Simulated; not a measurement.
Below is the output of a Python script on the program's Python interface that makes a geometry optimisation of C2H2BrNS, SMILES NC(Br)=C=S. Write a script that gives it. Settings: B3LYP, def2-SVP basis, multiplicity 1.

```xyz
7

N    -0.4722   -0.1324    1.0692
C     0.1328   -0.3587   -0.1141
Br    1.2173   -1.8218   -0.2429
C     0.0937    0.3980   -1.1760
S    -0.1455    1.4411   -2.6360
H    -0.7324    0.9142    1.1916
H    -0.0324   -0.5085    1.8626
```

```console
$ python opt_c2h2brns.py
step   1  E = -84461.776921 eV  largest force component 5.8742 eV/A
step   2  E = -84462.726412 eV  largest force component 2.9495 eV/A
step   3  E = -84462.862897 eV  largest force component 3.2206 eV/A
step   4  E = -84463.025040 eV  largest force component 0.4872 eV/A
step   5  E = -84463.042008 eV  largest force component 0.2831 eV/A
step   6  E = -84463.048629 eV  largest force component 0.1165 eV/A
step   7  E = -84463.051043 eV  largest force component 0.2132 eV/A
step   8  E = -84463.045174 eV  largest force component 0.5925 eV/A
step   9  E = -84463.055244 eV  largest force component 0.0655 eV/A
step  10  E = -84463.052920 eV  largest force component 0.4741 eV/A
step  11  E = -84463.055402 eV  largest force component 0.0836 eV/A
step  12  E = -84463.056656 eV  largest force component 0.0727 eV/A
step  13  E = -84463.056773 eV  largest force component 0.0879 eV/A
step  14  E = -84463.057235 eV  largest force component 0.0593 eV/A
step  15  E = -84463.057362 eV  largest force component 0.0399 eV/A
step  16  E = -84463.057535 eV  largest force component 0.0181 eV/A
step  17  E = -84463.057590 eV  largest force component 0.0143 eV/A
step  18  E = -84463.057617 eV  largest force component 0.0058 eV/A
step  19  E = -84463.057622 eV  largest force component 0.0059 eV/A
reference energy    -84463.057856 eV
total energy        -84463.057856 eV
occupied orbitals outside the frozen core (up, down): [36, 36]  frozen: 0  virtual: [66, 66]
pair        before    after (A)
N0-C1        1.3481   1.3888
N0-H5        1.0854   1.0158
N0-H6        0.9820   1.0183
C1-Br2       1.8258   1.9423
C1-C3        1.3045   1.3220
C3-S4        1.8102   1.5668
```

The script that was run (others could print the same):

`opt_c2h2brns.py`:
```python
import itertools

import dft as az
from ase.data import atomic_numbers, covalent_radii
import numpy as np

GEOMETRY = """
N    -0.47220   -0.13240    1.06920
C     0.13280   -0.35870   -0.11410
Br    1.21730   -1.82180   -0.24290
C     0.09370    0.39800   -1.17600
S    -0.14550    1.44110   -2.63600
H    -0.73240    0.91420    1.19160
H    -0.03240   -0.50850    1.86260
"""


def main() -> None:
    c2h2brns = az.Crystal.molecule()
    for line in GEOMETRY.strip().splitlines():
        symbol, *xyz = line.split()
        c2h2brns = c2h2brns.atom(symbol, [float(v) for v in xyz])

    model = c2h2brns.calculation().basis(gaussian="def2-SVP").functional("b3lyp")
    symbols = [site.symbol for site in c2h2brns.cartesian_sites]
    start = np.array([site.position_ang for site in c2h2brns.cartesian_sites], dtype=float)
    def progress(event):
        if event["event"] == "relax_step":
            row = event["data"]
            print(f"step {row['step']:3d}  E = {row['lagrangian_ev']:.6f} eV  largest force component {row['allowed_force_max_ev_ang']:.4f} eV/A")


    report = model.relax(force_tolerance=0.01, max_steps=100).session().plan().execute(on_event=progress).report
    end = np.array(report["positions_ang"])

    print("reference energy %16.6f eV" % report["reference_energy_ev"])
    print("total energy     %16.6f eV" % report["free_energy_ev"])
    print("occupied orbitals outside the frozen core (up, down):", report["n_occupied"], " frozen:", report["n_frozen"], " virtual:", report["n_virtual"])

    radius = [covalent_radii[atomic_numbers[s]] for s in symbols]
    span = lambda where, i, j: np.linalg.norm(where[i] - where[j])
    bonded = [(i, j) for i, j in itertools.combinations(range(len(symbols)), 2) if min(span(start, i, j), span(end, i, j)) < 1.2 * (radius[i] + radius[j])]
    print("pair        before    after (A)")
    for i, j in bonded:
        print(f"{symbols[i]}{i}-{symbols[j]}{j}".ljust(10), f"{span(start, i, j):8.4f} {span(end, i, j):8.4f}")


if __name__ == "__main__":
    main()
```

Total energies depend on the basis set; only differences at equal settings carry meaning. The end point is the stationary point reached from this start; no frequency run checks that it is a minimum, and the basis set is modest. b3lyp holds the VWN-RPA fit, as in Gaussian; the form of ORCA and Turbomole is b3lyp5. Hardware and time: 36 s on 1 thread of AMD EPYC 9R45 96-Core Processor (Zen 5) (shared host), peak memory 0.32 GiB.
